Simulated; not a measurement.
# CH₃Cl₃Sn: geometry at several levels, part 2 of 2

The task, for CH₃Cl₃Sn: geometry at several levels.

Gaussian bases. The steps go on from the part before.

## (5) Relaxation, PBE-D4/def2-SVP

input.yaml

```yaml
crystal:
  periodic: [false, false, false]
  atoms:
    - { symbol: C, position_ang: [-2.39515298, -0.35040607, 0.08558485] }
    - { symbol: Sn, position_ang: [-0.2703798, -0.03646914, 0.01010819] }
    - { symbol: Cl, position_ang: [0.75512213, -1.38261503, -1.63325274] }
    - { symbol: Cl, position_ang: [0.26312428, 2.20526299, -0.49534792] }
    - { symbol: Cl, position_ang: [0.75962367, -0.54928547, 2.06942756] }
    - { symbol: H, position_ang: [-2.58146921, -1.3584633, 0.49927199] }
    - { symbol: H, position_ang: [-2.83005575, 0.42961392, 0.73713811] }
    - { symbol: H, position_ang: [-2.78839233, -0.2677079, -0.94423003] }
basis:
  gaussian: { orbitals: def2-SVP }
hamiltonian:
  xc: pbe
  dispersion: d4
relax:
  f_tol: 0.002
  max_steps: 150
```

Run with:

```bash
> dft run input.yaml --threads 4 --pin off --max-ram 10240MiB --backend cpu --events-out ev --progress --plain --runs-dir out
```

The log of the run:

```text
Warning: RAYON_NUM_THREADS=4 ignored (pool sized by the plan → 4); use --threads N
The last accepted step is kept in <dir> (removed where the run ends without a failure and the disk answers)
Engine: dft, x86_64-unknown-linux-gnu
Functional definition: PBE
  parameter kappa = 0.804
  parameter beta = 0.06672455060314922
  exchange = pbe_x(kappa = kappa, mu = beta*pi^2/3)
  correlation = pbe_c(beta = beta)
1208 factors; their error is unknown
mean field evaluation 1: about -44451.7083 eV, gradient 5.5e1 eV
mean field evaluation 2: about -44435.9909 eV, gradient 8.3e1 eV
mean field evaluation 4: about -44459.3690 eV, gradient 7.6e0 eV
mean field evaluation 8: about -44459.5298 eV, gradient 2.9e-1 eV
mean field evaluation 16: about -44459.4794 eV, gradient 1.3e-4 eV
mean field -44459.47937715 eV, -1633.8557313927 hartree, gradient 2.3e-5 eV, S^2 0.000000; 0 other end points of the search recorded, 0 dependent functions left out
the calculation of the forces begins
reference -44459.47941575 eV, -1633.8557328112 hartree; 41, 41 occupied and 68, 68 virtual orbitals, 1208 factors
relax step   1: F+E_penalty+E_count = -44459.74108234 eV  Δ(F+E_penalty+E_count) = +0.000e0 eV  max|allowed force component| = 1.129e-2 eV/Å  Δτ_max = 0.0000 Å  (26 SCF iters, accepted)
these checks for a lower state are left out or cut short: starts, cluster_reference, orbital_swaps, neighbouring_geometries, increment
1208 factors; their error is unknown
mean field -44459.47937405 eV, -1633.8557312790 hartree, gradient 1.5e-5 eV, S^2 0.000000; 0 other end points of the search recorded, 0 dependent functions left out
the calculation of the forces begins
reference -44459.47941266 eV, -1633.8557326976 hartree; 41, 41 occupied and 68, 68 virtual orbitals, 1208 factors
relax step   2: F+E_penalty+E_count = -44459.74108085 eV  Δ(F+E_penalty+E_count) = +1.483e-6 eV  max|allowed force component| = 1.298e-2 eV/Å  Δτ_max = 0.0084 Å  (28 SCF iters, rejected (line search))
these checks for a lower state are left out or cut short: starts, cluster_reference, orbital_swaps, neighbouring_geometries, increment
1208 factors; their error is unknown
mean field -44459.47942227 eV, -1633.8557330508 hartree, gradient 1.7e-5 eV, S^2 0.000000; 0 other end points of the search recorded, 0 dependent functions left out
the calculation of the forces begins
reference -44459.47946087 eV, -1633.8557344693 hartree; 41, 41 occupied and 68, 68 virtual orbitals, 1208 factors
relax step   3: F+E_penalty+E_count = -44459.74112954 eV  Δ(F+E_penalty+E_count) = -4.720e-5 eV  max|allowed force component| = 2.330e-3 eV/Å  Δτ_max = 0.0041 Å  (21 SCF iters, accepted)
[... from here on, the SCF cycles and remarks between the steps are left out ...]
relax step   4: F+E_penalty+E_count = -44459.74116743 eV  Δ(F+E_penalty+E_count) = -3.789e-5 eV  max|allowed force component| = 3.075e-3 eV/Å  Δτ_max = 0.0076 Å  (29 SCF iters, accepted)
relax step   5: F+E_penalty+E_count = -44459.74102172 eV  Δ(F+E_penalty+E_count) = +1.457e-4 eV  max|allowed force component| = 9.896e-2 eV/Å  Δτ_max = 0.0775 Å  (26 SCF iters, rejected (line search))
relax step   6: F+E_penalty+E_count = -44459.74130827 eV  Δ(F+E_penalty+E_count) = -1.408e-4 eV  max|allowed force component| = 3.612e-2 eV/Å  Δτ_max = 0.0380 Å  (26 SCF iters, accepted)
relax step   7: F+E_penalty+E_count = -44459.74135031 eV  Δ(F+E_penalty+E_count) = -4.204e-5 eV  max|allowed force component| = 1.042e-1 eV/Å  Δτ_max = 0.0739 Å  (26 SCF iters, accepted)
relax step   8: F+E_penalty+E_count = -44459.74180599 eV  Δ(F+E_penalty+E_count) = -4.557e-4 eV  max|allowed force component| = 2.148e-2 eV/Å  Δτ_max = 0.0081 Å  (28 SCF iters, accepted)
relax step   9: F+E_penalty+E_count = -44459.74206151 eV  Δ(F+E_penalty+E_count) = -2.555e-4 eV  max|allowed force component| = 2.166e-3 eV/Å  Δτ_max = 0.0238 Å  (27 SCF iters, accepted)
relax step  10: F+E_penalty+E_count = -44459.73060288 eV  Δ(F+E_penalty+E_count) = +1.146e-2 eV  max|allowed force component| = 4.677e-1 eV/Å  Δτ_max = 0.1956 Å  (26 SCF iters, rejected (line search))
relax step  11: F+E_penalty+E_count = -44459.74241987 eV  Δ(F+E_penalty+E_count) = -3.584e-4 eV  max|allowed force component| = 7.206e-3 eV/Å  Δτ_max = 0.0428 Å  (26 SCF iters, accepted)
relax step  12: F+E_penalty+E_count = -44459.74199576 eV  Δ(F+E_penalty+E_count) = +4.241e-4 eV  max|allowed force component| = 1.508e-1 eV/Å  Δτ_max = 0.0980 Å  (27 SCF iters, rejected (line search))
relax step  13: F+E_penalty+E_count = -44459.74284427 eV  Δ(F+E_penalty+E_count) = -4.244e-4 eV  max|allowed force component| = 2.371e-2 eV/Å  Δτ_max = 0.0478 Å  (26 SCF iters, accepted)
relax step  14: F+E_penalty+E_count = -44459.74334409 eV  Δ(F+E_penalty+E_count) = -4.998e-4 eV  max|allowed force component| = 2.409e-2 eV/Å  Δτ_max = 0.0490 Å  (26 SCF iters, accepted)
relax step  15: F+E_penalty+E_count = -44459.74344238 eV  Δ(F+E_penalty+E_count) = -9.829e-5 eV  max|allowed force component| = 1.008e-1 eV/Å  Δτ_max = 0.0735 Å  (26 SCF iters, accepted)
relax step  16: F+E_penalty+E_count = -44459.74317289 eV  Δ(F+E_penalty+E_count) = +2.695e-4 eV  max|allowed force component| = 9.751e-2 eV/Å  Δτ_max = 0.0415 Å  (26 SCF iters, rejected (line search))
relax step  17: F+E_penalty+E_count = -44459.74428780 eV  Δ(F+E_penalty+E_count) = -8.454e-4 eV  max|allowed force component| = 1.776e-2 eV/Å  Δτ_max = 0.0207 Å  (27 SCF iters, accepted)
relax step  18: F+E_penalty+E_count = -44459.74458821 eV  Δ(F+E_penalty+E_count) = -3.004e-4 eV  max|allowed force component| = 9.673e-3 eV/Å  Δτ_max = 0.0290 Å  (27 SCF iters, accepted)
relax step  19: F+E_penalty+E_count = -44459.74477529 eV  Δ(F+E_penalty+E_count) = -1.871e-4 eV  max|allowed force component| = 1.064e-1 eV/Å  Δτ_max = 0.0824 Å  (26 SCF iters, accepted)
relax step  20: F+E_penalty+E_count = -44459.74532672 eV  Δ(F+E_penalty+E_count) = -5.514e-4 eV  max|allowed force component| = 4.194e-2 eV/Å  Δτ_max = 0.0101 Å  (28 SCF iters, accepted)
relax step  21: F+E_penalty+E_count = -44459.74556987 eV  Δ(F+E_penalty+E_count) = -2.431e-4 eV  max|allowed force component| = 2.159e-2 eV/Å  Δτ_max = 0.0215 Å  (27 SCF iters, accepted)
relax step  22: F+E_penalty+E_count = -44459.74568205 eV  Δ(F+E_penalty+E_count) = -1.122e-4 eV  max|allowed force component| = 6.084e-2 eV/Å  Δτ_max = 0.0643 Å  (26 SCF iters, accepted)
relax step  23: F+E_penalty+E_count = -44459.74584143 eV  Δ(F+E_penalty+E_count) = -1.594e-4 eV  max|allowed force component| = 5.030e-2 eV/Å  Δτ_max = 0.0281 Å  (27 SCF iters, accepted)
relax step  24: F+E_penalty+E_count = -44459.74618287 eV  Δ(F+E_penalty+E_count) = -3.414e-4 eV  max|allowed force component| = 1.321e-2 eV/Å  Δτ_max = 0.0209 Å  (27 SCF iters, accepted)
relax step  25: F+E_penalty+E_count = -44459.74632085 eV  Δ(F+E_penalty+E_count) = -1.380e-4 eV  max|allowed force component| = 9.390e-3 eV/Å  Δτ_max = 0.0149 Å  (27 SCF iters, accepted)
relax step  26: F+E_penalty+E_count = -44459.74641067 eV  Δ(F+E_penalty+E_count) = -8.982e-5 eV  max|allowed force component| = 2.160e-2 eV/Å  Δτ_max = 0.0290 Å  (26 SCF iters, accepted)
relax step  27: F+E_penalty+E_count = -44459.74645897 eV  Δ(F+E_penalty+E_count) = -4.830e-5 eV  max|allowed force component| = 3.476e-2 eV/Å  Δτ_max = 0.0221 Å  (27 SCF iters, accepted)
relax step  28: F+E_penalty+E_count = -44459.74650153 eV  Δ(F+E_penalty+E_count) = -4.256e-5 eV  max|allowed force component| = 3.037e-2 eV/Å  Δτ_max = 0.0133 Å  (27 SCF iters, accepted)
relax step  29: F+E_penalty+E_count = -44459.74654196 eV  Δ(F+E_penalty+E_count) = -4.043e-5 eV  max|allowed force component| = 1.553e-2 eV/Å  Δτ_max = 0.0271 Å  (26 SCF iters, accepted)
relax step  30: F+E_penalty+E_count = -44459.74656238 eV  Δ(F+E_penalty+E_count) = -2.042e-5 eV  max|allowed force component| = 6.531e-3 eV/Å  Δτ_max = 0.0100 Å  (27 SCF iters, accepted)
relax step  31: F+E_penalty+E_count = -44459.74654715 eV  Δ(F+E_penalty+E_count) = +1.523e-5 eV  max|allowed force component| = 3.650e-3 eV/Å  Δτ_max = 0.0125 Å  (27 SCF iters, rejected (line search))
relax step  32: F+E_penalty+E_count = -44459.74656709 eV  Δ(F+E_penalty+E_count) = -4.714e-6 eV  max|allowed force component| = 3.942e-3 eV/Å  Δτ_max = 0.0061 Å  (22 SCF iters, accepted)
relax step  33: F+E_penalty+E_count = -44459.74656932 eV  Δ(F+E_penalty+E_count) = -2.235e-6 eV  max|allowed force component| = 5.914e-4 eV/Å  Δτ_max = 0.0066 Å  (22 SCF iters, accepted)
relax step  34: F+E_penalty+E_count = -44459.74656772 eV  Δ(F+E_penalty+E_count) = +1.601e-6 eV  max|allowed force component| = 2.099e-3 eV/Å  Δτ_max = 0.0032 Å  (21 SCF iters, rejected (line search))
these checks for a lower state are left out or cut short: starts, cluster_reference, orbital_swaps, neighbouring_geometries, increment
1208 factors; their error is unknown
mean field -44459.48469223 eV, -1633.8559267183 hartree, gradient 1.3e-5 eV, S^2 0.000000; 0 other end points of the search recorded, 0 dependent functions left out
the calculation of the forces begins
reference -44459.48473079 eV, -1633.8559281353 hartree; 41, 41 occupied and 68, 68 virtual orbitals, 1208 factors
relax step  35: F+E_penalty+E_count = -44459.74656959 eV  Δ(F+E_penalty+E_count) = -2.641e-7 eV  max|allowed force component| = 3.258e-4 eV/Å  Δτ_max = 0.0015 Å  (19 SCF iters, accepted)
1208 factors; their error is unknown
mean field evaluation 256: about -44459.0557 eV, gradient 1.2e1 eV
mean field -44459.48469223 eV, -1633.8559267183 hartree, gradient 1.2e-5 eV, S^2 0.000000; 1 other end points of the search recorded, 0 dependent functions left out
the calculation of the forces begins
reference -44459.48473079 eV, -1633.8559281353 hartree; 41, 41 occupied and 68, 68 virtual orbitals, 1208 factors
Total energy: -44459.74660815 eV, -1633.8655519507 hartree
Atom 0 at    -2.397746    -0.349753     0.085370 Å, force     0.000165     0.000112     0.000102 eV/Å
Atom 1 at    -0.270838    -0.036177     0.010746 Å, force    -0.000326    -0.000120     0.000022 eV/Å
Atom 2 at     0.703649    -1.106927    -1.852458 Å, force     0.000024     0.000064     0.000040 eV/Å
Atom 3 at     0.268083     2.255890    -0.142846 Å, force     0.000021    -0.000046    -0.000011 eV/Å
Atom 4 at     0.802688    -0.876360     1.936690 Å, force    -0.000009     0.000037    -0.000068 eV/Å
Atom 5 at    -2.629612    -0.864109     1.035761 Å, force     0.000022     0.000046    -0.000167 eV/Å
Atom 6 at    -2.886455     0.640480     0.038861 Å, force     0.000068    -0.000112    -0.000015 eV/Å
Atom 7 at    -2.677350    -0.973113    -0.783424 Å, force     0.000034     0.000020     0.000096 eV/Å
Dipole moment:    -0.704177    -0.103731     0.024738 e Å
```

Run time: 43 s. Hardware: 4 threads of Intel Xeon Platinum 8175M at 2.50GHz (Skylake/Cascade Lake), shared host; peak memory 0.2 GiB.

Step by step:

```
step  energy from step 1 (eV)  largest force component (eV/Å)
   1                   0.0000                          0.0113
   2                   0.0000                          0.0130
   3                   0.0000                          0.0023
   4                  -0.0001                          0.0031
   5                   0.0001                          0.0990
   6                  -0.0002                          0.0361
   7                  -0.0003                          0.1042
   8                  -0.0007                          0.0215
   9                  -0.0010                          0.0022
  10                   0.0105                          0.4677
  11                  -0.0013                          0.0072
  12                  -0.0009                          0.1508
  13                  -0.0018                          0.0237
  14                  -0.0023                          0.0241
  15                  -0.0024                          0.1008
  16                  -0.0021                          0.0975
  17                  -0.0032                          0.0178
  18                  -0.0035                          0.0097
  19                  -0.0037                          0.1064
  20                  -0.0042                          0.0419
  21                  -0.0045                          0.0216
  22                  -0.0046                          0.0608
  23                  -0.0048                          0.0503
  24                  -0.0051                          0.0132
  25                  -0.0052                          0.0094
  26                  -0.0053                          0.0216
  27                  -0.0054                          0.0348
  28                  -0.0054                          0.0304
  29                  -0.0055                          0.0155
  30                  -0.0055                          0.0065
  31                  -0.0055                          0.0037
  32                  -0.0055                          0.0039
  33                  -0.0055                          0.0006
  34                  -0.0055                          0.0021
  35                  -0.0055                          0.0003
```

Step 1 is the start. Steps 2, 5, 10, 12, 16, 31, 34 were tried and not accepted.

Before: Bond lengths: C1–Sn2 2.149 Å, Sn2–Cl3 2.359 Å, Sn2–Cl4 2.359 Å, Sn2–Cl5 2.359 Å, C1–H6 1.105 Å, C1–H7 1.105 Å, C1–H8 1.105 Å. Angles: C1–Sn2–Cl3 111.8°, C1–Sn2–Cl4 111.7°, C1–Sn2–Cl5 111.7°, Cl3–Sn2–Cl4 107.1°, Cl3–Sn2–Cl5 107.1°, Cl4–Sn2–Cl5 107.1°, Sn2–C1–H6 108.2°, Sn2–C1–H7 107.9°, Sn2–C1–H8 107.9°, H6–C1–H7 110.9°, H6–C1–H8 110.9°, H7–C1–H8 110.9°.

After: Bond lengths: C1–Sn2 2.151 Å, Sn2–Cl3 2.360 Å, Sn2–Cl4 2.360 Å, Sn2–Cl5 2.360 Å, C1–H6 1.105 Å, C1–H7 1.105 Å, C1–H8 1.105 Å. Angles: C1–Sn2–Cl3 111.7°, C1–Sn2–Cl4 111.7°, C1–Sn2–Cl5 111.7°, Cl3–Sn2–Cl4 107.2°, Cl3–Sn2–Cl5 107.2°, Cl4–Sn2–Cl5 107.2°, Sn2–C1–H6 107.8°, Sn2–C1–H7 107.8°, Sn2–C1–H8 107.8°, H6–C1–H7 111.1°, H6–C1–H8 111.1°, H7–C1–H8 111.1°.

## (6) The levels compared

```tsv
level	C1–Sn2 (Å)	Sn2–Cl3 (Å)	Sn2–Cl4 (Å)	rotational constants (MHz)	dipole (D)	CPU time
HF/def2-SVP	2.1286	2.3330	2.3330	1309.1, 1309, 1024.6	3.74	2.5 min
LDA/def2-SVP	2.1142	2.3281	2.3280	1319.1, 1318.9, 1025.2	3.33	1.9 min
PBE-D4/def2-SVP	2.1512	2.3596	2.3596	1283.5, 1283.4, 995.56	3.42	2.5 min
```

Constants are for the commonest isotopes at the equilibrium geometry; times are CPU times of the relaxations.

## (7) What came out

The summary covers parts 1 to 2.

```
                  quantity    value
 C1–Sn2 at PBE-D4/def2-SVP  2.151 Å
Sn2–Cl3 at PBE-D4/def2-SVP  2.360 Å
Sn2–Cl4 at PBE-D4/def2-SVP  2.360 Å
```

What this shows: The C–Sn distance spreads over 0.037 Å, from LDA/def2-SVP (shortest) to PBE-D4/def2-SVP. Heavy atoms carry effective core potentials in def2 sets, and spin-orbit coupling is left out.
